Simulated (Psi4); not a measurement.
# CuCl (cuprous chloride) at B3LYP/heavy-aug-cc-pVDZ (density fitting), part 2 of 2

Psi4 1.11. The steps go on from the part before.

### 3 The triplet at the same level

Contents of job.inp:

```
memory 1.6 GB

molecule {
  0 3
  Cl     0.898300    -0.345200     0.446400
  Cu    -0.868800     0.285000    -0.442400
  symmetry c1
}

set {
  reference    uks
  scf_type     df
  geom_maxiter 50
}

optimize("b3lyp/heavy-aug-cc-pVDZ")
```

Command:

```sh
$ psi4 -i job.inp -o job.out -n 1
```

job.out:

```text
Psi4 1.11 release

gradient() will perform analytic gradient computation.

   => Loading Basis Set <=

    Name: HEAVY-AUG-CC-PVDZ
    Role: ORBITAL
    Keyword: BASIS

         ---------------------------------------------------------
                                   SCF
                              UKS Reference
                        1 Threads,   1525 MiB Core
         ---------------------------------------------------------

  ==> Geometry <==

    Molecular point group: c1
    Full point group: C_inf_v

    Geometry (in Angstrom), charge = 0, multiplicity = 3:

       Center              X                  Y                   Z               Mass
    ------------   -----------------  -----------------  -----------------  -----------------
         CL          -0.000000000000     0.000000000000     1.334460353147    34.968852682000
         CU           0.000000000000    -0.000000000000    -0.741535766791    62.929597720000

  Running in c1 symmetry.

  Rotational constants: A = ************  B =      0.17401  C =      0.17401 [cm^-1]
  Rotational constants: A = ************  B =   5216.79298  C =   5216.79298 [MHz]
  Nuclear repulsion =  125.667077291083629

  Charge       = 0
  Multiplicity = 3
  Electrons    = 46
  Nalpha       = 24
  Nbeta        = 22

  ==> Algorithm <==

  SCF Algorithm Type is DF.
  DIIS enabled.
  MOM disabled.
  Fractional occupation disabled.
  Guess Type is SAD.
  Energy threshold   = 1.00e-08
  Density threshold  = 1.00e-08
  Integral threshold = 1.00e-12

  ==> Primary Basis <==

  Basis Set: HEAVY-AUG-CC-PVDZ
    Blend: HEAVY-AUG-CC-PVDZ
    Number of shells: 30
    Number of basis functions: 86
    Number of Cartesian functions: 98
    Spherical Harmonics?: true
    Max angular momentum: 3

  ==> DFT Potential <==

   => LibXC <=

    Version 7.1.2

   => Composite Functional: B3LYP <=

    B3LYP Hyb-GGA Exchange-Correlation Functional

    Deriv               =              1
    GGA                 =           TRUE
    Meta                =          FALSE

    Exchange Hybrid     =           TRUE
    MP2 Hybrid          =          FALSE

   => Exchange Functionals <=

    0.0800   Slater exchange
    0.7200         Becke 88

   => Exact (HF) Exchange <=

    0.2000               HF

   => Correlation Functionals <=

    0.1900   Vosko, Wilk & Nusair (VWN5_RPA)
    0.8100   Lee, Yang & Parr

   => LibXC Density Thresholds  <==

    XC_HYB_GGA_XC_B3LYP:  1.00E-15

   => Molecular Quadrature <=

    Radial Scheme          =       TREUTLER
    Pruning Scheme         =           NONE
    Nuclear Scheme         =       TREUTLER

    Blocking Scheme        =         OCTREE
    BS radius alpha        =              1
    Pruning alpha          =              1
    Radial Points          =             75
    Spherical Points       =            302
    Total Points           =          44703
    Total Blocks           =            441
    Max Points             =            256
    Max Functions          =             86
    Weights Tolerance      =       1.00E-15

   => Loading Basis Set <=

    Name: (HEAVY-AUG-CC-PVDZ AUX)
    Role: JKFIT
    Keyword: DF_BASIS_SCF

  ==> Integral Setup <==

  DFHelper Memory: AOs need 0.025 GiB; user supplied 1.016 GiB.
  SCF_SUBTYPE=INCORE selected. In-core MEM_DF algorithm will be used.
  Using in-core AOs.

  ==> MemDFJK: Density-Fitted J/K Matrices <==

    J tasked:                   Yes
    K tasked:                   Yes
    wK tasked:                   No
    Memory [MiB]:              1040
    Algorithm:                 Core
    Schwarz Cutoff:           1E-12
    Mask sparsity (%):       0.0000
    Fitting Condition:        1E-10

   => Auxiliary Basis Set <=

  Basis Set: (HEAVY-AUG-CC-PVDZ AUX)
    Blend: DEF2-UNIVERSAL-JKFIT + HEAVY-AUG-CC-PVDZ-JKFIT
    Number of shells: 98
    Number of basis functions: 392
    Number of Cartesian functions: 527
    Spherical Harmonics?: true
    Max angular momentum: 6

  Cached 100.0% of DFT collocation blocks in 0.102 [GiB].

  Minimum eigenvalue in the overlap matrix is 9.3848564073E-04.
  Reciprocal condition number of the overlap matrix is 1.9882856224E-04.
    Using symmetric orthogonalization.

  ==> Pre-Iterations <==

  SCF Guess: Superposition of Atomic Densities via on-the-fly atomic UHF (no occupation information).

   -------------------------
    Irrep   Nso     Nmo
   -------------------------
     A         86      86
   -------------------------
    Total      86      86
   -------------------------

  ==> Iterations <==

                           Total Energy        Delta E     RMS |[F,P]|

[... 2 lines left out ...]
   @DF-UKS iter   2: -2050.78965283074422    4.61637e+01   1.06816e-01 ADIIS
[... 3 lines left out ...]
   @DF-UKS iter   6: -2100.76254649253315   -2.09305e-01   3.39237e-03 DIIS/ADIIS
[... 3 lines left out ...]
   @DF-UKS iter  10: -2100.78242869258020   -5.33791e-05   3.89662e-05 DIIS
[... 3 lines left out ...]
   @DF-UKS iter  14: -2100.78243149920399   -4.61841e-09   3.65897e-07 DIIS
[... 11 lines left out ...]
   @Spin Contamination Metric:   4.157736446E-03
[... 3 lines left out ...]
   @S   Observed:                1.000000000E+00
[... 52 lines left out ...]
    One-Electron Energy =               -3169.8103904468198380
[... 3 lines left out ...]
    VV10 Nonlocal Energy =                  0.0000000000000000
[... 26 lines left out ...]
 Dipole Z            :         -2.5379059            2.2323122           -0.3055936
[... 111 lines left out ...]
	   Step    Total Energy     Delta E     Max Force     RMS Force      Max Disp      RMS Disp   ~
[... 115 lines left out ...]
   @DF-UKS iter   0: -2100.77878994332195   -2.10078e+03   1.33758e-03
[... 3 lines left out ...]
   @DF-UKS iter   4: -2100.78383645758595   -2.34147e-05   1.08782e-05 DIIS
[... 3 lines left out ...]
   @DF-UKS iter   8: -2100.78383698000016   -8.80254e-09   4.82034e-07 DIIS
[... 3 lines left out ...]
  Energy and wave function converged.
[... 11 lines left out ...]
   @S   Expected:                1.000000000E+00
[... 13 lines left out ...]
    Nuclear Repulsion Energy =            123.0403113192303550
[... 3 lines left out ...]
    Empirical Dispersion Energy =           0.0000000000000000
[... 26 lines left out ...]
 Dipole Y            :          0.0000000            0.0000000            0.0000000
[... 76 lines left out ...]
	Measures of convergence in internal coordinates in au.
[... 87 lines left out ...]
                           Total Energy        Delta E     RMS |[F,P]|
[... 4 lines left out ...]
   @DF-UKS iter   3: -2100.78431907441427   -6.34607e-04   7.80004e-05 DIIS
[... 3 lines left out ...]
   @DF-UKS iter   7: -2100.78434277028919   -1.53459e-07   1.93864e-06 DIIS
[... 3 lines left out ...]
   @DF-UKS iter  11: -2100.78434277935503    0.00000e+00   5.51031e-09 DIIS
[... 11 lines left out ...]
   @S^2 Observed:                2.004341554E+00
[... 10 lines left out ...]
  @DF-UKS Final Energy: -2100.78434277935503
[... 6 lines left out ...]
    DFT Exchange-Correlation Energy =     -76.7920708959799185
[... 26 lines left out ...]
 Dipole X            :          0.0000001           -0.0000000            0.0000001
[... 75 lines left out ...]
	                                 ==> Convergence Check <==
[... 69 lines left out ...]
    Weights Tolerance      =       1.00E-15
[... 23 lines left out ...]
   @DF-UKS iter   2: -2100.78434122181761    2.01580e-05   9.99314e-05 DIIS
[... 3 lines left out ...]
   @DF-UKS iter   6: -2100.78436468140899   -5.68352e-08   2.04651e-06 DIIS
[... 3 lines left out ...]
  Energy and wave function converged.
[... 11 lines left out ...]
   @S   Expected:                1.000000000E+00
[... 13 lines left out ...]
    Nuclear Repulsion Energy =            120.1816803607022450
[... 3 lines left out ...]
    Empirical Dispersion Energy =           0.0000000000000000
[... 26 lines left out ...]
 Dipole Y            :          0.0000000            0.0000000            0.0000000
[... 76 lines left out ...]
	Measures of convergence in internal coordinates in au.
[... 87 lines left out ...]
                           Total Energy        Delta E     RMS |[F,P]|
[... 4 lines left out ...]
   @DF-UKS iter   3: -2100.78436563138348   -1.03519e-06   3.82829e-06 DIIS
[... 3 lines left out ...]
   @DF-UKS iter   7: -2100.78436568270217   -4.27917e-10   9.39480e-08 DIIS
[... 11 lines left out ...]
   @Spin Contamination Metric:   4.368968852E-03
[... 3 lines left out ...]
   @S   Observed:                1.000000000E+00
[... 1 line left out ...]
    Orbital Energies [Eh]
    ---------------------

    Alpha Occupied:

       1A   -323.141959     2A   -101.556540     3A    -38.961474
       4A    -34.172218     5A    -34.171016     6A    -34.142966
       7A     -9.473164     8A     -7.234088     9A     -7.230268
[... 4 lines of this table left out ...]
      22A     -0.352707    23A     -0.331537    24A     -0.208620

    Alpha Virtual:

      25A     -0.035003    26A     -0.029440    27A     -0.001448
      28A      0.006687    29A      0.029245    30A      0.031082
      31A      0.061876    32A      0.083595    33A      0.096534
[... 17 lines of this table left out ...]
      85A      5.747044    86A      5.939263

    Beta Occupied:

       1A   -323.140315     2A   -101.553121     3A    -38.941733
       4A    -34.151220     5A    -34.148851     6A    -34.137758
       7A     -9.469782     8A     -7.225971     9A     -7.225676
      10A     -7.223722    11A     -4.417103    12A     -2.910988
      13A     -2.909461    14A     -2.898674    15A     -0.803052
      16A     -0.439056    17A     -0.402616    18A     -0.395353
      19A     -0.392259    20A     -0.348018    21A     -0.337839
      22A     -0.322178

    Beta Virtual:

      23A     -0.233359    24A     -0.121443    25A     -0.017447
      26A     -0.016088    27A      0.002730    28A      0.014182
      29A      0.035114    30A      0.036140    31A      0.070555
[... 17 lines of this table left out ...]
      83A      5.686682    84A      5.761033    85A      5.765023
      86A      5.964791

    Final Occupation by Irrep:
              A
    DOCC [    22 ]
    SOCC [     2 ]
    NA   [    24 ]
    NB   [    22 ]

  @DF-UKS Final Energy: -2100.78436568272218

   => Energetics <=

    Nuclear Repulsion Energy =            120.0714804030718028
    One-Electron Energy =               -3158.8241150156309232
    Two-Electron Energy =                1014.7593273622637753
    DFT Exchange-Correlation Energy =     -76.7910584324268370
    Empirical Dispersion Energy =           0.0000000000000000
    VV10 Nonlocal Energy =                  0.0000000000000000
    Total Energy =                      -2100.7843656827221821

  UHF NO Occupations:
  HONO-2 :   22  A 1.9984161
  HONO-1 :   23  A 1.0000000
  HONO-0 :   24  A 1.0000000
  LUNO+0 :   25  A 0.0015839
  LUNO+1 :   26  A 0.0002576
  LUNO+2 :   27  A 0.0001375
  LUNO+3 :   28  A 0.0000877

Computation Completed

Properties will be evaluated at   0.000000,   0.000000,   0.000000 [a0]

Properties computed using the SCF density matrix

 Multipole Moments:

 ------------------------------------------------------------------------------------
     Multipole            Electronic (a.u.)      Nuclear  (a.u.)        Total (a.u.)
 ------------------------------------------------------------------------------------

 L = 1.  Multiply by 2.5417464519 to convert [e a0] to [Debye]
 Dipole X            :          0.0000001           -0.0000000            0.0000001
 Dipole Y            :          0.0000000            0.0000000            0.0000000
 Dipole Z            :         -2.7848966            2.3363429           -0.4485536
 Magnitude           :                                                    0.4485536

 ------------------------------------------------------------------------------------

	total time  =          4 seconds =       0.07 minutes

         ------------------------------------------------------------
                                   SCF GRAD
         ------------------------------------------------------------

  ==> Geometry <==

    Molecular point group: c1
    Full point group: C_inf_v

    Geometry (in Angstrom), charge = 0, multiplicity = 3:

       Center              X                  Y                   Z               Mass
    ------------   -----------------  -----------------  -----------------  -----------------
         CL          -0.000000000000     0.000000000000     1.396649160799    34.968852682000
         CU           0.000000000000    -0.000000000000    -0.776092975673    62.929597720000

  Nuclear repulsion =  120.071480403071803

   => Molecular Quadrature <=

    Radial Scheme          =       TREUTLER
    Pruning Scheme         =           NONE
    Nuclear Scheme         =       TREUTLER

    Blocking Scheme        =         OCTREE
    BS radius alpha        =              1
    Pruning alpha          =              1
    Radial Points          =             75
    Spherical Points       =            302
    Total Points           =          44704
    Total Blocks           =            449
    Max Points             =            256
    Max Functions          =             86
    Weights Tolerance      =       1.00E-15

  -Total Gradient:
     Atom            X                  Y                   Z
    ------   -----------------  -----------------  -----------------
       1       -0.000000009700    -0.000000000758    -0.000129728224
       2        0.000000009788     0.000000000759     0.000080523962

	total time  =          4 seconds =       0.07 minutes

    			-----------------------------------------

    			 OPTKING 3.0: for geometry optimizations

    			        with contributions from

    			-----------------------------------------

	                            ===> Fragment 1 <==

	 Z (Atomic Numbers)          Masses                          Geom
	      17.000000            34.968853         -0.00000000  0.00000000  2.63928441
	      29.000000            62.929598          0.00000000 -0.00000000 -1.46660317

	 - Coordinate -           - BOHR/RAD -       - ANG/DEG -
	 R(1,2)           =         4.105888           2.172742

	        --- Internal Coordinate Step in ANG or DEG, aJ/ANG or AJ/DEG ---
	-------------------------------------------------------------------------------
	           Coordinate      Previous         Force          Change          New
	           ----------      --------        ------          ------        ------
	               R(1,2)       2.17274        0.00087        0.00045       2.17319
	-------------------------------------------------------------------------------

	                                 ==> Convergence Check <==

	Measures of convergence in internal coordinates in au.

	Criteria marked as inactive (o), active & met (*), and active & unmet ( ).

	----------------------------------------------------------------------------------------------
	   Step    Total Energy     Delta E     Max Force     RMS Force      Max Disp      RMS Disp
	----------------------------------------------------------------------------------------------
	  Convergence Criteria     1.00e-06 *    3.00e-04 *             o    1.20e-03 *             o
	----------------------------------------------------------------------------------------------
	     5   -2100.78436568   -9.92e-07 *    1.05e-04 *    1.05e-04 o    8.43e-04 *    8.43e-04 o  ~
	----------------------------------------------------------------------------------------------

Next Geometry in Ang
	Fragment 1 (Ang)

	   Cl  -0.0000000000   0.0000000000   1.3968721490
	   Cu   0.0000000000  -0.0000000000  -0.7763159639

    Final optimized geometry and variables:
    Molecular point group: c1
    Full point group: C_inf_v

    Geometry (in Angstrom), charge = 0, multiplicity = 3:

    CL          -0.000000000000     0.000000000000     1.396649160799
    CU           0.000000000000    -0.000000000000    -0.776092975673

    Psi4 run time: 0:00:47.27

[set-up sections that repeat, and orbital energies of the middle runs, are left out above]
```

On the terminal:

```text
Optimizer: Optimization complete!
```

It took 48 s on 1 thread of INTEL XEON PLATINUM 8581C at 2.30GHz (Emerald Rapids), shared host; peak memory 0.92 GiB.

Steps, from the record of the run:

| step | energy from the first frame kept (eV) | largest force (eV/Å) |
| --- | --- | --- |
| 0 | 0.0000 | 1.1790 |
| 1 | -0.0382 | 0.5720 |
| 2 | -0.0520 | 0.1130 |
| 3 | -0.0526 | 0.0255 |
| 4 | -0.0526 | 0.0067 |

After the run. Bond lengths: Cl1–Cu2 2.173 Å.

### 4 What came out

This closing draws on all 2 parts.

At B3LYP/heavy-aug-cc-pVDZ (density fitting):

| quantity | value |
| --- | --- |
| singlet: total energy at the end | -2100.87003 Eh |
| singlet: dipole moment | 4.99 D |
| singlet: HOMO energy | -7.33 eV |
| singlet: LUMO energy | -3.45 eV |
| singlet: HOMO–LUMO gap | 3.88 eV |
| singlet: bond length | 2.102 Å |
| triplet: total energy at the end | -2100.78437 Eh |
| triplet: dipole moment | 1.14 D |
| triplet: HOMO energy (highest over α and β) | -5.68 eV |
| triplet: bond length | 2.173 Å |
| triplet: ⟨S²⟩ | 2.004 |
| adiabatic energy of the triplet above the singlet (no zero-point term) | 2.331 eV |

In words: The adiabatic energy of the triplet above the singlet (no zero-point term) is 2.33 eV (225 kJ/mol). The optimisation (singlet) took 4 steps and changed the energy by -0.004 eV. The optimisation (triplet) took 5 steps and changed the energy by -0.053 eV.
